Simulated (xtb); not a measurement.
# C3H8BS− (SMILES C=C[BH2-]SC): GFN2-xTB

We compute a structure relaxation of C3H8BS−. 

The calculation is run with xtb 6.7.1 later snapshot.

2 further runs of the same task are left out: 2 set aside as unsound or not needed.

**1. The molecule**

The species is C3H8BS− (13 atoms), meant as a singlet with charge -1. As SMILES, `C=C[BH2-]SC`. All atoms were displaced at random from a relaxed shape. The run starts from this shape.

Bond lengths: C1–C2 1.281 Å, C2–B3 1.590 Å, B3–S4 1.999 Å, S4–C5 1.873 Å, C1–H6 1.076 Å, C1–H7 1.155 Å, C2–H8 1.075 Å, B3–H9 1.205 Å, B3–H10 1.106 Å, C5–H11 1.072 Å, C5–H12 1.043 Å, C5–H13 1.116 Å. Some angles: C1–C2–B3 126.9°, C2–B3–S4 104.9°, B3–S4–C5 93.2°, C1–C2–H8 119.3°, B3–C2–H8 112.2°, C2–C1–H6 125.0°, C2–C1–H7 121.8°, C2–B3–H9 113.8°, C2–B3–H10 121.0°, S4–B3–H9 104.8°.

**2. A structure relaxation at GFN2-xTB**

xtb.inp

```
$opt
   engine=lbfgs
$end
```

input.xyz

```xyz
13

C     -1.22792000     2.22618000     0.87434000
C     -1.02586000     0.96222000     0.93283000
B     -0.40074000     0.04188000    -0.20306000
S      0.92923000    -1.11234000     0.74348000
C      1.54358000    -1.88941000    -0.84672000
H     -0.85571000     2.87495000     0.10137000
H     -1.82637000     2.78510000     1.68842000
H     -1.51193000     0.38691000     1.70040000
H      0.24535000     0.64867000    -1.01990000
H     -1.03589000    -0.64462000    -0.79390000
H      2.02504000    -1.18494000    -1.49645000
H      0.74082000    -2.33118000    -1.34497000
H      2.28511000    -2.67522000    -0.56882000
```

Command:

```
xtb input.xyz --input xtb.inp -c -1 -o tight -P 1 | tee out.txt
```

Standard output:

```text
* xtb version 6.7.1
   ID    Z sym.   atoms
    1    6 C      1, 2, 5
    2    5 B      3
    3   16 S      4
    4    1 H      6-13

           -------------------------------------------------
          |                Calculation Setup                |
           -------------------------------------------------

          program call               : xtb input.xyz --input xtb.inp -c -1 -o tight -P 1
          coordinate file            : input.xyz
          omp threads                :                     1

           -------------------------------------------------
          |                 G F N 2 - x T B                 |
           -------------------------------------------------

      * Hamiltonian:
        H0-scaling (s, p, d)           1.850000    2.230000    2.230000
        zeta-weighting                 0.500000
      * Dispersion:
        s8                             2.700000
        a1                             0.520000
        a2                             5.000000
        s9                             5.000000
      * Repulsion:
        kExp                           1.500000    1.000000
        rExp                           1.000000
      * Coulomb:
        alpha                          2.000000
        third order                    shell-resolved
        anisotropic                    true
        a3                             3.000000
        a5                             4.000000
        cn-shift                       1.200000
        cn-exp                         4.000000
        max-rad                        5.000000

          ...................................................
          :                      SETUP                      :
          :.................................................:
          :  # basis functions                  34          :
          :  # atomic orbitals                  33          :
          :  # shells                           19          :
          :  # electrons                        30          :
          :  max. iterations                   250          :
          :  Hamiltonian                  GFN2-xTB          :
          :  restarted?                      false          :
          :  GBSA solvation                  false          :
          :  PC potential                    false          :
          :  electronic temp.          300.0000000     K    :
          :  accuracy                    1.0000000          :
          :  -> integral cutoff          0.2500000E+02      :
          :  -> integral neglect         0.1000000E-07      :
          :  -> SCF convergence          0.1000000E-05 Eh   :
          :  -> wf. convergence          0.1000000E-03 e    :
          :  Broyden damping             0.4000000          :
          :  net charge                         -1          :
          :  unpaired electrons                  0          :
          ...................................................

 iter      E             dE          RMSdq      gap      omega  full diag
   1    -15.1119177 -0.151119E+02  0.778E+00    4.60       0.0  T
   2    -15.3458855 -0.233968E+00  0.474E+00    4.29       1.0  T
   3    -15.3567264 -0.108410E-01  0.242E+00    3.88       1.0  T
[... 9 lines of this table left out ...]
  13    -15.3719779 -0.436235E-08  0.182E-04    3.79     152.1  T

   *** convergence criteria satisfied after 13 iterations ***

         #    Occupation            Energy/Eh            Energy/eV
      -------------------------------------------------------------
         1        2.0000           -0.4922883             -13.3958
       ...           ...                  ...                  ...
         9        2.0000           -0.2813259              -7.6553
        10        2.0000           -0.2708653              -7.3706
        11        2.0000           -0.2388546              -6.4996
[... 8 lines of this table left out ...]
        20                          0.2001683               5.4469
       ...                                ...                  ...
        33                          0.9373992              25.5079
      -------------------------------------------------------------
                  HL-Gap            0.1392272 Eh            3.7886 eV
             Fermi-level           -0.0817073 Eh           -2.2234 eV

 SCC (total)                   0 d,  0 h,  0 min,  0.005 sec
 SCC setup                      ...        0 min,  0.000 sec (  1.183%)
 Dispersion                     ...        0 min,  0.000 sec (  0.954%)
 classical contributions        ...        0 min,  0.000 sec (  0.146%)
 integral evaluation            ...        0 min,  0.001 sec ( 11.854%)
 iterations                     ...        0 min,  0.003 sec ( 60.740%)
 molecular gradient             ...        0 min,  0.001 sec ( 23.964%)
 printout                       ...        0 min,  0.000 sec (  0.975%)

[... 3 lines left out ...]
         :: total energy             -15.153255256276 Eh    ::
[... 21 lines left out ...]
          :   energy convergence        0.1000000E-05 Eh    :
          :   grad. convergence         0.8000000E-03 Eh/a0 :
[... 28 lines left out ...]
 * total energy  :   -15.1687747 Eh     change       -0.1551947E-01 Eh
   gradient norm :     0.0405565 Eh/a0  converged?    E=F G=F D=F
[... 14 lines left out ...]
 * total energy  :   -15.1700496 Eh     change       -0.1274887E-02 Eh
   gradient norm :     0.0117306 Eh/a0  converged?    E=F G=F D=F
[... 16 lines left out ...]
 * total energy  :   -15.1703874 Eh     change       -0.3378310E-03 Eh
   gradient norm :     0.0050081 Eh/a0  converged?    E=F G=F D=F
[... 15 lines left out ...]
 * total energy  :   -15.1704541 Eh     change       -0.6661476E-04 Eh
   gradient norm :     0.0017782 Eh/a0  converged?    E=F G=F D=F
[... 15 lines left out ...]
 * total energy  :   -15.1704633 Eh     change       -0.9203669E-05 Eh
   gradient norm :     0.0011642 Eh/a0  converged?    E=F G=F D=F
[... 15 lines left out ...]
 * total energy  :   -15.1704680 Eh     change       -0.4692595E-05 Eh
   gradient norm :     0.0007438 Eh/a0  converged?    E=F G=T D=F
[... 14 lines left out ...]
 * total energy  :   -15.1704704 Eh     change       -0.2455368E-05 Eh
   gradient norm :     0.0004474 Eh/a0  converged?    E=F G=T D=F
[... 13 lines left out ...]
 * total energy  :   -15.1704728 Eh     change       -0.2347280E-05 Eh
   gradient norm :     0.0004263 Eh/a0  converged?    E=F G=T D=F
[... 15 lines left out ...]
 * total energy  :   -15.1704764 Eh     change       -0.3688275E-05 Eh
   gradient norm :     0.0005674 Eh/a0  converged?    E=F G=T D=F
[... 15 lines left out ...]
 * total energy  :   -15.1704779 Eh     change       -0.1465630E-05 Eh
   gradient norm :     0.0004536 Eh/a0  converged?    E=F G=T D=F
[... 15 lines left out ...]
 * total energy  :   -15.1704790 Eh     change       -0.1120400E-05 Eh
   gradient norm :     0.0002035 Eh/a0  converged?    E=F G=T D=F
[... 15 lines left out ...]
 * total energy  :   -15.1704794 Eh     change       -0.3625465E-06 Eh
   gradient norm :     0.0001424 Eh/a0  converged?    E=T G=T D=F
[... 2 lines left out ...]
   *** GEOMETRY OPTIMIZATION CONVERGED AFTER 12 CYCLES ***
[... 2 lines left out ...]
 total energy gain   :        -0.0172241 Eh      -10.8083 kcal/mol
[... 15 lines left out ...]
 final structure:
[... 37 lines left out ...]
          |                Final Singlepoint                |
[... 18 lines left out ...]
          :  -> SCF convergence          0.1000000E-05 Eh   :
          :  -> wf. convergence          0.1000000E-03 e    :
[... 10 lines left out ...]
   *** convergence criteria satisfied after 3 iterations ***
[... 16 lines left out ...]
 SCC (total)                   0 d,  0 h,  0 min,  0.002 sec
 SCC setup                      ...        0 min,  0.000 sec (  1.477%)
 Dispersion                     ...        0 min,  0.000 sec (  0.997%)
 classical contributions        ...        0 min,  0.000 sec (  0.282%)
 integral evaluation            ...        0 min,  0.001 sec ( 22.240%)
 iterations                     ...        0 min,  0.001 sec ( 24.951%)
 molecular gradient             ...        0 min,  0.001 sec ( 47.512%)
 printout                       ...        0 min,  0.000 sec (  2.171%)

         :::::::::::::::::::::::::::::::::::::::::::::::::::::
         ::                     SUMMARY                     ::
         :::::::::::::::::::::::::::::::::::::::::::::::::::::
         :: total energy             -15.170479395100 Eh    ::
         :: gradient norm              0.000142411518 Eh/a0 ::
         :: HOMO-LUMO gap              3.587694263175 eV    ::
         ::.................................................::
         :: SCC energy               -15.361224113038 Eh    ::
         :: -> isotropic ES            0.139260850213 Eh    ::
         :: -> anisotropic ES          0.009872700389 Eh    ::
         :: -> anisotropic XC          0.011031619506 Eh    ::
         :: -> dispersion             -0.009843280429 Eh    ::
         :: repulsion energy           0.190744717938 Eh    ::
         :: add. restraining           0.000000000000 Eh    ::
         :: total charge              -1.000000000000 e     ::
         :::::::::::::::::::::::::::::::::::::::::::::::::::::

           -------------------------------------------------
          |                Property Printout                |
           -------------------------------------------------

    * Orbital Energies and Occupations

         #    Occupation            Energy/Eh            Energy/eV
      -------------------------------------------------------------
         1        2.0000           -0.4968477             -13.5199
       ...           ...                  ...                  ...
         3        2.0000           -0.4217537             -11.4765
         4        2.0000           -0.3653052              -9.9405
         5        2.0000           -0.3368209              -9.1654
[... 20 lines of this table left out ...]
        26                          0.3801174              10.3435
       ...                                ...                  ...
        33                          0.8052565              21.9121
      -------------------------------------------------------------
                  HL-Gap            0.1318453 Eh            3.5877 eV
             Fermi-level           -0.0871939 Eh           -2.3727 eV

     #   Z          covCN         q      C6AA      α(0)
     1   6          2.832    -0.104    30.601     9.065
     2   6          2.809    -0.102    30.569     9.058
     3   5          3.611     0.259    17.987     6.943
[... 9 lines of this table left out ...]
    13   1          0.925     0.003     3.010     2.713

 Mol. C6AA /au·bohr⁶  :       2582.052764
 Mol. C8AA /au·bohr⁸  :      69383.200602
 Mol. α(0) /au        :         81.593526

Wiberg/Mayer (AO) data.
largest (>0.10) Wiberg bond orders for each atom

 ---------------------------------------------------------------------------
     #   Z sym  total        # sym  WBO       # sym  WBO       # sym  WBO
 ---------------------------------------------------------------------------
     1   6      3.973 --     2      1.971     6      0.978     7      0.973
     2   6      3.911 --     1      1.971     8      0.971     3      0.942
     3   5      3.520 --     2      0.942     9      0.930    10      0.914
                             4      0.699
     4  16      1.775 --     5      1.017     3      0.699
     5   6      3.995 --     4      1.017    13      0.991    12      0.989
                            11      0.989
     6   1      1.000 --     1      0.978
     7   1      0.998 --     1      0.973
     8   1      0.999 --     2      0.971
[... 4 lines of this table left out ...]
    13   1      1.000 --     5      0.991
 ---------------------------------------------------------------------------

Topologies differ in total number of bonds
Writing topology from bond orders to xtbtopo.mol

molecular dipole:
                 x           y           z       tot (Debye)
 q only:        0.016       0.067      -0.582
   full:       -0.204       0.266      -0.982       2.637
molecular quadrupole (traceless):
                xx          xy          yy          xz          yz          zz
 q only:        0.937       5.153      -3.187      -0.242      -0.307       2.251
  q+dip:        0.252       6.348      -1.545      -3.914       2.328       1.293
   full:        0.567       5.246      -2.284      -3.436       2.601       1.717

           -------------------------------------------------
          |                Geometry Summary                 |
           -------------------------------------------------

      molecular mass/u    :       86.9715492
   center of mass at/Å    :        0.1945905      -0.2325568       0.3327512
  moments of inertia/u·Å² :        0.3963235E+02   0.3057214E+03   0.3270573E+03
rotational constants/cm⁻¹ :        0.4253503E+00   0.5514050E-01   0.5154336E-01

 * 9 selected distances

     #   Z          #   Z                                           value/Å
     1   6          2   6                                         1.3242576 (max)
     1   6          6   1                                         1.0819518 (min)
     1   6          7   1                                         1.0886521
     2   6          8   1                                         1.0914335
     3   5          9   1                                         1.2075863
     3   5         10   1                                         1.2128532
     5   6         11   1                                         1.0892879
     5   6         12   1                                         1.0894419
     5   6         13   1                                         1.0882878

 * 3 distinct bonds (by element types)

   Z      Z             #   av. dist./Å        max./Å        min./Å
   1 H    5 B           2     1.2102198     1.2128532     1.2075863
   1 H    6 C           6     1.0881758     1.0914335     1.0819518
   6 C    6 C           1     1.3242576     1.3242576     1.3242576

optimized geometry written to: xtbopt.xyz

           -------------------------------------------------
          | TOTAL ENERGY              -15.170479395100 Eh   |
          | GRADIENT NORM               0.000142411518 Eh/α |
          | HOMO-LUMO GAP               3.587694263175 eV   |
           -------------------------------------------------

------------------------------------------------------------------------
------------------------------------------------------------------------
 total:
 * wall-time:     0 d,  0 h,  0 min,  0.051 sec
 *  cpu-time:     0 d,  0 h,  0 min,  0.051 sec
 * ratio c/w:     1.000 speedup
 SCF:
 * wall-time:     0 d,  0 h,  0 min,  0.005 sec
 *  cpu-time:     0 d,  0 h,  0 min,  0.005 sec
 * ratio c/w:     1.000 speedup
 ANC optimizer:
 * wall-time:     0 d,  0 h,  0 min,  0.040 sec
 *  cpu-time:     0 d,  0 h,  0 min,  0.040 sec
 * ratio c/w:     1.000 speedup
```

Standard error:

```text
normal termination of xtb
```

It took 0.062 s on 1 thread of Arm Neoverse V2, shared host.

Step by step:

```
step  energy from the first frame kept (eV)
   0                                 0.0000
   1                                -0.4223
   2                                -0.4570
   3                                -0.4662
   4                                -0.4680
   5                                -0.4683
   6                                -0.4684
   7                                -0.4684
   8                                -0.4685
   9                                -0.4686
  10                                -0.4687
  11                                -0.4687
  12                                -0.4687
  13                                -0.4687
```

After the run. Bond lengths: C1–C2 1.324 Å, C2–B3 1.598 Å, B3–S4 1.981 Å, S4–C5 1.817 Å, C1–H6 1.082 Å, C1–H7 1.089 Å, C2–H8 1.091 Å, B3–H9 1.208 Å, B3–H10 1.213 Å, C5–H11 1.089 Å, C5–H12 1.089 Å, C5–H13 1.088 Å. Some angles: C1–C2–B3 126.7°, C2–B3–S4 107.7°, B3–S4–C5 97.1°, C1–C2–H8 116.5°, B3–C2–H8 116.8°, C2–C1–H6 121.3°, C2–C1–H7 123.9°, C2–B3–H9 113.9°, C2–B3–H10 111.1°, S4–B3–H9 106.2°.

**3. Results**

At GFN2-xTB:

| quantity | value |
| --- | --- |
| total energy at the end | -15.17048 Eh |
| HOMO energy | -4.17 eV |
| LUMO energy | -0.58 eV |
| HOMO–LUMO gap | 3.59 eV |
| dispersion energy | -25.84 kJ/mol |
| mean polarisability (D4 model) | 81.6 bohr³ |

In words: At the final geometry: Bond lengths: C1–C2 1.324 Å, C2–B3 1.598 Å, B3–S4 1.981 Å, S4–C5 1.817 Å, C1–H6 1.082 Å, C1–H7 1.089 Å, C2–H8 1.091 Å, B3–H9 1.208 Å, B3–H10 1.213 Å, C5–H11 1.089 Å, C5–H12 1.089 Å, C5–H13 1.088 Å. Some angles: C1–C2–B3 126.7°, C2–B3–S4 107.7°, B3–S4–C5 97.1°, C1–C2–H8 116.5°, B3–C2–H8 116.8°, C2–C1–H6 121.3°, C2–C1–H7 123.9°, C2–B3–H9 113.9°, C2–B3–H10 111.1°, S4–B3–H9 106.2°. Mulliken charges run from -0.52 on S4 to +0.26 on B3.
